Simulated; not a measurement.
# GaH8NSi: vertical energies of changing the electron count

What does it cost to change the electron count of GaH8NSi? Aim: vertical energies of changing the electron count, for GaH8NSi, run from a script.

Program: the Python package of the program. Level of theory: PBE/def2-SVPD. These are calculated values, not measurements.

**1. The structure**

Bond lengths: Si1–N2 1.733 Å, N2–Ga3 1.881 Å, Si1–H4 1.451 Å, Si1–H5 1.479 Å, Si1–H6 1.497 Å, N2–H7 1.028 Å, N2–H8 1.034 Å, Ga3–H9 1.667 Å, Ga3–H10 1.604 Å, Ga3–H11 1.628 Å. Angles (14 of 18 angles, heavy atoms first): Si1–N2–Ga3 107.5°, Si1–N2–H7 110.6°, Si1–N2–H8 108.9°, Ga3–N2–H7 108.9°, Ga3–N2–H8 108.2°, N2–Si1–H4 110.5°, N2–Si1–H5 112.8°, N2–Si1–H6 112.5°, N2–Ga3–H9 110.8°, N2–Ga3–H10 111.4°, N2–Ga3–H11 110.2°, H7–N2–H8 112.6°, H4–Si1–H5 105.4°, H4–Si1–H6 106.1°.

The script holds or builds the structure itself.

**2. Script**

The input, ip_gah8nsi.py:

```python
"""Removing and adding an electron on GaH8NSi at fixed geometry."""

import dft as az


def energy_of(molecule, charge=0, unpaired=0):
    calc = (
        molecule.calculation()
        .basis(gaussian="def2-SVPD")  # the orbital basis, by name
        .functional("pbe")
    )
    if charge:
        calc = calc.charge(charge)
    if unpaired:
        calc = calc.spin("collinear", total=unpaired)
    return calc.run(threads=1, backend="cpu").report["free_energy_ev"]


def main() -> None:
    geometry_ang = [
        ("Si", [-0.9675, 0.9393, -0.5299]),
        ("N", [-0.5254, -0.6675, -0.0537]),
        ("Ga", [1.2562, -0.6085, 0.5453]),
        ("H", [-2.3337, 0.9661, -1.0182]),
        ("H", [-0.1427, 1.4537, -1.6443]),
        ("H", [-0.9138, 1.9093, 0.6086]),
        ("H", [-1.125, -0.9943, 0.715]),
        ("H", [-0.5679, -1.2861, -0.8815]),
        ("H", [1.4042, 0.404, 1.8611]),
        ("H", [2.244, -0.0851, -0.6055]),
        ("H", [1.7369, -2.088, 1.0236]),
    ]
    mol = az.Crystal.molecule()
    for symbol, xyz in geometry_ang:
        mol = mol.atom(symbol, xyz)

    # total-energy differences at one geometry
    parent = energy_of(mol, 0, 0)
    cation = energy_of(mol, 1, 1)
    print(f"E(N)   = {parent:.5f} eV")
    print(f"E(N-1) = {cation:.5f} eV  (1 unpaired)")
    print(f"vertical ionisation energy {cation - parent:.3f} eV")
    anion = energy_of(mol, -1, 1)
    print(f"E(N+1) = {anion:.5f} eV  (1 unpaired)")
    print(f"vertical electron affinity {parent - anion:.3f} eV" + ("" if anion < parent else " (unbound in this basis)"))
    print(f"fundamental gap IP - EA = {cation + anion - 2 * parent:.3f} eV")


if __name__ == "__main__":
    main()
```

**3. What the engine is handed**

The engine receives this input (first run):

```yaml
crystal:
  periodic: [false, false, false]
  atoms:
    - { symbol: Si, position_ang: [-0.9675, 0.9393, -0.5299] }
    - { symbol: "N", position_ang: [-0.5254, -0.6675, -0.0537] }
    - { symbol: Ga, position_ang: [1.2562, -0.6085, 0.5453] }
    - { symbol: H, position_ang: [-2.3337, 0.9661, -1.0182] }
    - { symbol: H, position_ang: [-0.1427, 1.4537, -1.6443] }
    - { symbol: H, position_ang: [-0.9138, 1.9093, 0.6086] }
    - { symbol: H, position_ang: [-1.125, -0.9943, 0.715] }
    - { symbol: H, position_ang: [-0.5679, -1.2861, -0.8815] }
    - { symbol: H, position_ang: [1.4042, 0.404, 1.8611] }
    - { symbol: H, position_ang: [2.244, -0.0851, -0.6055] }
    - { symbol: H, position_ang: [1.7369, -2.088, 1.0236] }
basis:
  gaussian:
    orbitals: def2-SVPD
hamiltonian:
  xc: pbe
```

**4. The run**

The run is started by

```sh
$ python ip_gah8nsi.py
```

Log:

```text
E(N)   = -61850.65923 eV
E(N-1) = -61841.68051 eV  (1 unpaired)
vertical ionisation energy 8.979 eV
E(N+1) = -61850.47562 eV  (1 unpaired)
vertical electron affinity -0.184 eV (unbound in this basis)
fundamental gap IP - EA = 9.162 eV
```

Run time: 48 s. Hardware: 1 thread of Arm Neoverse V2, shared host; peak memory 0.46 GiB.

**5. What changed from run to run**

The engine's inputs for the other runs:

Run 2, against run 1:

```diff
@@ -19,0 +20,4 @@
+magnetization:
+  spin_polarized: true
+  initial_magnetization: 1.0
+total_charge: 1.0
```

Run 3, against run 1:

```diff
@@ -19,0 +20,4 @@
+magnetization:
+  spin_polarized: true
+  initial_magnetization: 1.0
+total_charge: -1.0
```

**6. What each run gave**

From the records of these 3 runs:

```csv
run,system,unpaired or total moment,energy (eV),<S²>,SCF cycles,CPU time (s)
1,GaH8NSi,not set,-61850.6592,0.00,17,3.8
2,"GaH8NSi, charge +1",1,-61841.6805,0.76,56,32
3,"GaH8NSi, charge -1",1,-61850.4756,0.75,31,12
```

Totals carry meaning only in balanced differences at one level of theory.

**7. What came out**

| quantity | value |
| --- | --- |
| vertical ionisation energy | 8.979 eV |
| vertical electron affinity | -0.184 eV |
| runs compared | 3 |

The ionisation energy is a difference of two total energies at the neutral geometry. The added electron isn't bound in this basis, so the negative affinity reflects the basis as much as the molecule. At this unrelaxed geometry removing an electron costs 8.98 eV and an added one is unbound in this basis (by 0.18 eV). Notes:
- The geometry is a force-field or estimated start, not a minimum of this method, and the basis set is short of its limit. All parts are taken at fixed geometry, without zero-point energy. At an unrelaxed start these energies can be a whole eV from those at the minimum, and a small affinity can change sign.
- A negative electron affinity means that the anion is unbound here; its size hangs on the basis and tends to about zero as the basis grows, and so does its part in any gap built on it.
